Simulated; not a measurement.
# SiGe: one run, from forces to fields

The system is SiGe, a known structure type filled with other elements, at an estimated volume. Wanted, at the geometry given: whether it is a metal or has a gap, how the charge is shared and how far the cell is from equilibrium.

All numbers below are computed with an electronic-structure code (DFT, a composed functional ({exchange: rpbe, correlation: lda}), no spin polarisation, plane waves, PAW).

## 1. Geometry

It takes space group Pm-3m (No. 221, cubic). The conventional cell has a = 3.077 Å, b = 3.077 Å, c = 3.077 Å, α = 90.00°, β = 90.00°, γ = 90.00°. Around Si (site symmetry m-3m) lie 8 Ge at 2.66 Å. Ge (site symmetry m-3m) is surrounded by 8 Si at 2.66 Å.

Its coordinates follow in the input file.

Its first density is an earlier solution for the same cell, read from a checkpoint.

## 2. The calculation

The input, input.yaml:

```yaml
crystal:
  lattice:
    - [3.076932, 0.0, 0.0]
    - [0.0, 3.076932, 0.0]
    - [0.0, 0.0, 3.076932]
  atoms:
    - { symbol: Si, position: [0.5, 0.5, 0.5] }
    - { symbol: Ge, position: [0.0, 0.0, 0.0] }
  symmetry: { tolerance: 0.0003 }
kpoints:
  mp_grid: { grid: [11, 11, 11], shift: [0, 0, 0] }
  band_path:
    path:
      - [0.0, 0.0, 0.0]
      - [0.0, 0.5, 0.0]
      - [0.5, 0.5, 0.0]
      - [0.0, 0.0, 0.0]
      - [0.5, 0.5, 0.5]
      - [0.0, 0.5, 0.0]
    npoints: 10
magnetization:
  spin_polarized: false
scf:
  occupations: { method: methfessel_paxton, width: 0.1523 }
  lower_state_search: "off"
  max_iter: 200
hamiltonian:
  pseudopotentials: { kind: paw }
  xc: { exchange: rpbe, correlation: lda }
basis:
  ecutwfc: 420
  fft_grid_basis: typed
output:
  forces: true
  stress: true
  eigenvalues: true
  bader: true
  populations: true
  elf: true
  write_potential: true
  volumetric_format: npy
  dos:
    e_range: [-12, 8]
    de: 0.05
    projected: { site_lists: { Ge: [Ge], Si: [Si] } }
checkpoint:
  read: saved_state
```

Before running it: what results should come out? Wanted: largest force; pressure; character; Bader charges.

**Answer**, as computed:

```
                                                 quantity                 value
                                            largest force            0.000 eV/Å
                                                 pressure              29.0 GPa
                                                character                 metal
density of states, mean within 0.25 eV of the Fermi level  0.93 per eV per cell
                                            Bader charges  Si +0.01, Ge -0.01 e
```

In words: The cell is metallic; within 0.25 eV of the Fermi level the density of states averages 0.93 per eV per cell, mostly Si p (41 %) and Ge p (38 %). The pressure of 29.0 GPa says the cell is too small. Bader's partition shows almost no charge transfer.

Keep in mind: wide smearing; forces and stress of this functional can be off on datasets made for PBE.

The run behind this (2 atoms in its input) took 16 s of wall time on one thread (processor not recorded). The program was a development build.
